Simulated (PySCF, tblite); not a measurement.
# C7H10BrCl: geometry, infrared bands and NMR shifts

Wanted: the infrared bands and NMR shifts of C7H10BrCl (`C=C[C@H]1C[C@@](Br)(CCl)C1`), by calculation.

Computed with tblite 0.8.0 and PySCF 2.14.0, with density-fitted response routines of our own, on a single molecule in the gas phase. Atoms are numbered from 0 throughout.

### Step 1. Starting geometry

19 atoms, charge 0, multiplicity 1; geometry from: force field or distance geometry start.

Bonds of the start (Å): C0–C1 1.36, C1–C2 1.48, C2–C3 1.52, C3–C4 1.53, C4–Br5 1.92, C4–C6 1.50, C6–Cl7 1.76, C4–C8 1.52, C8–C2 1.53, C0–H9 1.08, C0–H10 1.08, C1–H11 1.09, C2–H12 1.10, C3–H13 1.11, C3–H14 1.09, C6–H15 1.11, C6–H16 1.13, C8–H17 1.10, C8–H18 1.09.

### Step 2. Optimising the geometry with GFN2-xTB

What the job is given:

```
{"job": {"kind": "relax", "xc": "GFN2-xTB", "basis": "xTB"}, "charge": 0, "multiplicity": 1}
C      3.064300    -0.115100    -0.582200
C      1.847000     0.483900    -0.432500
C      0.765200    -0.395200     0.050000
C     -0.166700     0.421700     0.932000
C     -1.279500    -0.473500     0.372200
Br    -1.378000    -2.185800     1.234300
C     -2.536200     0.342800     0.341300
Cl    -2.326200     1.778300    -0.653300
C     -0.437600    -0.506100    -0.895100
H      3.874400     0.507300    -0.921800
H      3.144600    -1.168400    -0.362300
H      1.721100     1.546800    -0.636900
H      1.062200    -1.364500     0.484900
H      0.013400     0.304300     2.019600
H     -0.298500     1.428000     0.528200
H     -3.392800    -0.298500     0.040300
H     -2.711700     0.711100     1.400400
H     -0.527200     0.427900    -1.471700
H     -0.447500    -1.435700    -1.454900
```

Run with:

```
> OMP_NUM_THREADS=1 python probes_run.py task.json out
```

The driver reads the jobs from task.json and runs them one after another.

The log of the run:

```text
step      E/eV     max force
  0    -779.47922    3.833
  1    -779.79658    3.432
  2    -779.97507    1.119
  3    -780.09745    0.806
  4    -780.20876    0.740
  5    -780.28813    0.759
  6    -780.35072    0.612
  7    -780.38897    0.463
  8    -780.41955    0.512
  9    -780.44419    0.373
 10    -780.46696    0.465
 11    -780.48830    0.432
 12    -780.50479    0.300
 13    -780.51549    0.254
 14    -780.52245    0.172
 15    -780.52654    0.142
 16    -780.52905    0.118
 17    -780.53139    0.107
 18    -780.53422    0.148
 19    -780.53753    0.148
 20    -780.54045    0.135
 21    -780.54253    0.142
 22    -780.54446    0.141
 23    -780.54713    0.136
 24    -780.55087    0.179
 25    -780.55505    0.188
 26    -780.55831    0.162
 27    -780.56027    0.115
 28    -780.56174    0.111
 29    -780.56350    0.170
 30    -780.56564    0.173
 31    -780.56776    0.157
 32    -780.56940    0.107
 33    -780.57078    0.076
 34    -780.57222    0.110
 35    -780.57367    0.096
 36    -780.57502    0.088
 37    -780.57631    0.072
 38    -780.57775    0.094
 39    -780.57952    0.123
 40    -780.58145    0.131
 41    -780.58298    0.075
 42    -780.58403    0.066
 43    -780.58491    0.077
 44    -780.58589    0.122
 45    -780.58698    0.118
 46    -780.58791    0.065
 47    -780.58855    0.054
 48    -780.58906    0.052
 49    -780.58964    0.087
 50    -780.59028    0.069
 51    -780.59091    0.063
 52    -780.59138    0.051
 53    -780.59173    0.056
 54    -780.59217    0.051
 55    -780.59254    0.046
 56    -780.59282    0.038
 57    -780.59306    0.041
 58    -780.59337    0.050
 59    -780.59377    0.043
 60    -780.59425    0.057
 61    -780.59480    0.057
 62    -780.59548    0.063
 63    -780.59630    0.074
 64    -780.59709    0.060
 65    -780.59766    0.045
 66    -780.59806    0.043
 67    -780.59848    0.055
 68    -780.59900    0.072
 69    -780.59953    0.059
 70    -780.59997    0.056
 71    -780.60035    0.043
 72    -780.60074    0.051
 73    -780.60116    0.052
 74    -780.60152    0.045
 75    -780.60180    0.038
 76    -780.60209    0.044
 77    -780.60248    0.068
 78    -780.60298    0.072
 79    -780.60346    0.050
 80    -780.60383    0.035
 81    -780.60410    0.036
 82    -780.60440    0.047
 83    -780.60480    0.070
 84    -780.60533    0.059
 85    -780.60594    0.050
 86    -780.60632    0.047
 87    -780.60662    0.038
 88    -780.60689    0.035
 89    -780.60706    0.031
 90    -780.60716    0.021
 91    -780.60720    0.012
 92    -780.60724    0.011
 93    -780.60726    0.010
```

Relaxation path: (not every step is listed)

```csv
step,energy from step 0 (eV),largest force (eV/Å)
0,0.0000,3.8331
1,-0.3174,3.4319
2,-0.4958,1.1188
3,-0.6182,0.8061
4,-0.7295,0.7399
5,-0.8089,0.7588
6,-0.8715,0.6118
7,-0.9097,0.4628
8,-0.9403,0.5123
16,-1.0498,0.1181
24,-1.0716,0.1786
32,-1.0902,0.1067
40,-1.1022,0.1312
48,-1.1098,0.0525
56,-1.1136,0.0383
64,-1.1179,0.0598
72,-1.1215,0.0506
80,-1.1246,0.0352
88,-1.1277,0.0352
89,-1.1278,0.0305
90,-1.1279,0.0215
91,-1.1280,0.0124
92,-1.1280,0.0114
93,-1.1280,0.0100
```

Close pairs (by a distance rule), those that changed most:

```csv
bond,before (Å),after (Å),change (Å)
C4–Br5,1.920,1.977,+0.058
C0–C1,1.365,1.320,-0.045
C6–H16,1.135,1.092,-0.043
C2–C3,1.521,1.547,+0.026
C6–Cl7,1.759,1.784,+0.025
C3–H13,1.109,1.088,-0.021
C6–H15,1.112,1.091,-0.020
C4–C6,1.499,1.514,+0.015
```

The next job starts from the end point, and lists it.

### Step 3. Harmonic vibrations with GFN2-xTB

What the job is given:

```
{"job": {"kind": "ir", "xc": "GFN2-xTB", "basis": "xTB"}, "charge": 0, "multiplicity": 1}
C      3.081092     0.228341    -0.685893
C      1.784256     0.450962    -0.579930
C      0.818581    -0.480609     0.063632
C     -0.075146     0.139236     1.163866
C     -1.318134    -0.390624     0.443793
Br    -2.087865    -1.963345     1.362589
C     -2.483152     0.549816     0.217352
Cl    -1.956251     2.037000    -0.615509
C     -0.455208    -0.796442    -0.754203
H      3.743180     0.934085    -1.157142
H      3.536955    -0.671151    -0.305336
H      1.348736     1.362569    -0.969260
H      1.325641    -1.383563     0.406305
H      0.091021    -0.228346     2.173885
H     -0.042588     1.228141     1.170438
H     -3.242774     0.082722    -0.411897
H     -2.927271     0.856169     1.166237
H     -0.590958    -0.122588    -1.599240
H     -0.559917    -1.823122    -1.097150
```

The log of the run:

```text
mode    cm-1     km/mol
  1      18.3      0.20
  2      65.9      0.01
  3     105.4      5.95
  4     145.3      5.22
  5     206.4      0.97
  6     212.5      0.91
  7     236.5      1.88
  8     299.0      0.01
  9     323.7      2.35
 10     379.3      1.39
 11     443.5      1.29
 12     546.2      6.37
 13     652.6     10.77
 14     659.6      1.27
 15     737.5      9.98
 16     843.8      8.86
 17     846.0      2.30
 18     888.8      0.06
 19     901.8     11.43
 20     917.4      2.28
 21     977.6     14.80
 22    1025.1     10.32
 23    1033.3      4.15
 24    1060.1      0.45
 25    1078.7      2.40
 26    1079.3      2.53
 27    1102.9     23.80
 28    1197.6      4.54
 29    1201.4      1.95
 30    1206.4      1.06
 31    1226.4      2.69
 32    1241.4      5.49
 33    1248.0      1.31
 34    1264.6      5.01
 35    1280.4      9.66
 36    1316.3      0.28
 37    1419.2      0.88
 38    1429.4      3.41
 39    1449.1     22.19
 40    1458.8     21.22
 41    1714.8      9.11
 42    2971.4      4.26
 43    2972.9      8.24
 44    2979.7     12.26
 45    3005.5      4.75
 46    3007.0     24.41
 47    3020.7     21.05
 48    3021.8     21.41
 49    3054.7     32.91
 50    3100.9     23.61
 51    3129.7     42.20
```

Which atoms move in the most intense modes:

```csv
cm⁻¹,km/mol,atoms
1103,23.8,"C4 26 %, H17 19 %, H14 19 %"
1449,22.2,"H18 24 %, H13 23 %, H17 23 %, H14 22 %"
1459,21.2,"H14 23 %, H13 23 %, H17 22 %, H18 22 %"
3007,24.4,"H17 66 %, H14 23 %"
3022,21.4,H18 90 %
3055,32.9,H11 91 %
3101,23.6,"H10 72 %, H9 23 %"
3130,42.2,"H9 69 %, H10 20 %"
```

### Step 4. Nuclear shieldings: PBE0/pcSseg-1

Settings changed since step 3:

```diff
@@ -1,2 +1,2 @@
-{"job": {"kind": "ir", "xc": "GFN2-xTB", "basis": "xTB"}, "charge": 0, "multiplicity": 1}
+{"job": {"kind": "nmr", "xc": "PBE0", "basis": "pcSseg-1"}, "charge": 0, "multiplicity": 1}
 C      3.081092     0.228341    -0.685893
```

With the program's defaults for keys left out, this is: GIAO PBE0/pcSseg-1 NMR shielding, non-relativistic, gas phase.

The log of the run:

```text
coarse grid: 74632 points
cycle   1  E = -3305.9190231115  dE = -7.050e-02  |g| = 7.781e-01  |ddm| = 4.098e+00
cycle   2  E = -3305.9155570555  dE =  3.466e-03  |g| = 5.490e-01  |ddm| = 8.551e-01
cycle   3  E = -3305.9626780049  dE = -4.712e-02  |g| = 1.862e-01  |ddm| = 6.344e-01
cycle   4  E = -3305.9705890818  dE = -7.911e-03  |g| = 5.805e-02  |ddm| = 2.241e-01
cycle   5  E = -3305.9712892916  dE = -7.002e-04  |g| = 1.138e-02  |ddm| = 6.423e-02
cycle   6  E = -3305.9713223702  dE = -3.308e-05  |g| = 3.121e-03  |ddm| = 1.675e-02
cycle   7  E = -3305.9713245378  dE = -2.168e-06  |g| = 1.088e-03  |ddm| = 3.787e-03
final grid: 157000 points
cycle   8  E = -3305.9714031006  dE =  2.992e-07  |g| = 1.660e-03  |ddm| = 3.544e-03
cycle   9  E = -3305.9714018559  dE =  1.245e-06  |g| = 2.760e-03  |ddm| = 3.632e-03
cycle  10  E = -3305.9714037899  dE = -1.934e-06  |g| = 2.113e-04  |ddm| = 2.324e-03
cycle  11  E = -3305.9714038012  dE = -1.130e-08  |g| = 2.391e-05  |ddm| = 2.303e-04
cycle  12  E = -3305.9714038013  dE = -9.732e-11  |g| = 9.170e-06  |ddm| = 3.013e-05
converged SCF energy = -3305.9714038013

GIAO shielding tensors (ppm)
atom      isotropic    diamagn.    paramagn.     s11        s22        s33       span
  0 C       66.180     251.901    -185.721    -43.690     84.367    157.863    201.554
  1 C       37.300     252.820    -215.520    -85.459     50.099    147.259    232.718
  2 C      152.852     248.093     -95.240    136.690    150.811    171.056     34.366
  3 C      145.026     246.554    -101.528    122.400    139.067    173.610     51.209
  4 C      113.122     248.877    -135.754     83.660     96.823    158.883     75.223
  5 Br    1910.227    3122.355   -1212.128   1263.401   1532.288   2934.992   1671.591
  6 C      129.910     243.041    -113.130     94.454    135.566    159.711     65.256
  7 Cl     845.631    1146.911    -301.281    678.955    787.611   1070.326    391.371
  8 C      145.142     246.516    -101.375    122.865    139.290    173.270     50.405
  9 H       26.495      27.916      -1.421     23.408     24.933     31.143      7.735
 10 H       26.348      30.291      -3.943     22.831     25.083     31.131      8.300
 11 H       25.425      30.635      -5.210     22.327     22.845     31.104      8.777
 12 H       28.545      32.535      -3.990     23.854     28.853     32.927      9.073
 13 H       28.972      30.648      -1.676     24.884     28.209     33.823      8.939
 14 H       28.785      30.069      -1.285     25.820     28.734     31.801      5.980
 15 H       27.869      28.418      -0.549     20.394     30.318     32.895     12.501
 16 H       27.865      28.409      -0.544     20.400     30.292     32.902     12.502
 17 H       28.768      30.059      -1.291     25.783     28.722     31.799      6.016
 18 H       28.975      30.606      -1.630     24.868     28.223     33.835      8.967
```

Run time: 56 s. Hardware: 1 thread of INTEL XEON PLATINUM 8581C at 2.10GHz, shared host; peak memory 1.1 GiB.

Shifts follow as δ = σ(reference) − σ, with reference shieldings (ppm) from runs at the same level and on the same kind of geometry: ¹H TMS 31.72, ¹³C TMS 186.9, ³⁵Cl HCl 950, ⁷⁹Br HBr 2622. The references are single molecules in the gas phase. Atoms listed in one row are averaged.

```csv
atoms,environment,σ (ppm),δ (ppm),δ scaled to CDCl3
C1,alkene CH,37.3,149.6,144.1
C0,terminal =CH2 carbon,66.2,120.7,115.9
C4,fully substituted sp3 carbon bonded to Br,113.1,73.8,55.3
C6,sp3 CH2 bonded to Cl,129.9,57.0,53.7
"C3, C8",sp3 CH2 in a ring,145.1,41.8,38.9
C2,allylic sp3 CH,152.9,34.1,31.3
H11,hydrogen on an alkene CH,25.43,6.29,6.04
H10,hydrogen on a terminal =CH2 carbon,26.35,5.37,5.17
H9,hydrogen on a terminal =CH2 carbon,26.49,5.22,5.03
"H15, H16",hydrogen on an sp3 CH2 bonded to Cl,27.87,3.85,3.74
H12,hydrogen on an allylic sp3 CH,28.54,3.17,3.10
"H14, H17",hydrogen on an sp3 CH2 in a ring,28.78,2.94,2.88
"H13, H18",hydrogen on an sp3 CH2 in a ring,28.97,2.74,2.69
Br5,bromine bonded to C,1910,712,–
Cl7,chlorine bonded to C,846,104,–
```

The scaled column applies a straight-line fit of computed shieldings to shifts measured in CDCl3, with any fitted terms for Cl, Br or S neighbours (root-mean-square error 0.16 ppm for H, 1.9 ppm for C).

The run also stored atomic charges by several schemes (e):

| atoms | Mulliken | IAO | Hirshfeld | ESP fit |
| --- | --- | --- | --- | --- |
| C0 | -0.13 | -0.32 | -0.11 | -0.45 |
| C1 | -0.14 | -0.13 | -0.04 | -0.14 |
| C2 | -0.35 | -0.11 | -0.02 | -0.13 |
| C3, C8 | 0.08 | -0.27 | -0.08 | 0.04 |
| C4 | -0.59 | 0.01 | 0.04 | -0.11 |
| Br5 | -0.09 | -0.09 | -0.03 | -0.10 |
| C6 | -0.03 | -0.25 | -0.05 | -0.46 |
| Cl7 | -0.16 | -0.11 | -0.04 | -0.08 |

Mayer bond orders: C0–C1 1.98, C1–C2 0.98, C2–C3 0.98, C3–C4 0.92, C4–Br5 1.02, C4–C6 0.98, C6–Cl7 0.97, C4–C8 0.92, C8–C2 0.98.

Ring of atoms C2, C3, C4, C8: NICS(0) -0.5, NICS(1) -0.7, NICS(1)zz 2.1 ppm (means of both faces).

### Step 5. What came out

| quantity | value |
| --- | --- |
| strongest single infrared mode (GFN2-xTB) | 3130 cm⁻¹, 42 km/mol |
| zero-point energy (GFN2-xTB) | 93.9 kcal/mol |
| ¹³C shifts against TMS (PBE0/pcSseg-1, means over atoms taken as alike) | 149.6, 120.7, 73.8, 57.0, 41.8, 34.1 ppm |
| ¹H shifts against TMS (PBE0/pcSseg-1, means over atoms taken as alike) | 6.29, 5.37, 5.22, 3.85, 3.17, 2.94, 2.74 ppm |
| ⁷⁹Br shifts against HBr (PBE0/pcSseg-1) | 712 ppm |
| ³⁵Cl shifts against HCl (PBE0/pcSseg-1) | 104 ppm |

What this shows: Over 93 steps the energy fell by 1.128 eV; of the close pairs, C4–Br5 changed most, 1.920 to 1.977 Å. All 51 modes are real, so the xTB geometry is a minimum. The strongest single mode, at 3130 cm⁻¹, moves mainly H9. Unscaled tight-binding wavenumbers are off by several per cent, some by more. Its intensities can rank the bands wrongly. C4 stands next to heavy halogen, whose spin-orbit shielding this run leaves out, so the computed shift lies too far downfield, most of all for carbon beside Br or I. The most deshielded carbon is C1 (alkene CH), at 149.6 ppm: an sp2 carbon of a C=C bond. H11 (hydrogen on an alkene CH) lies farthest downfield among hydrogen, at 6.29 ppm; attached to an sp2 carbon and in the plane of the double bond. At PBE0/pcSseg-1: The widest tensor belongs to Br5: span 1672 ppm, with a paramagnetic part of -1212 ppm. Spin-orbit coupling is left out, which matters for shieldings and couplings at and beside the heavy atoms.

Hardware used for the timed runs behind this: one thread of Intel Xeon Platinum 8581C. The machines were shared with other jobs.
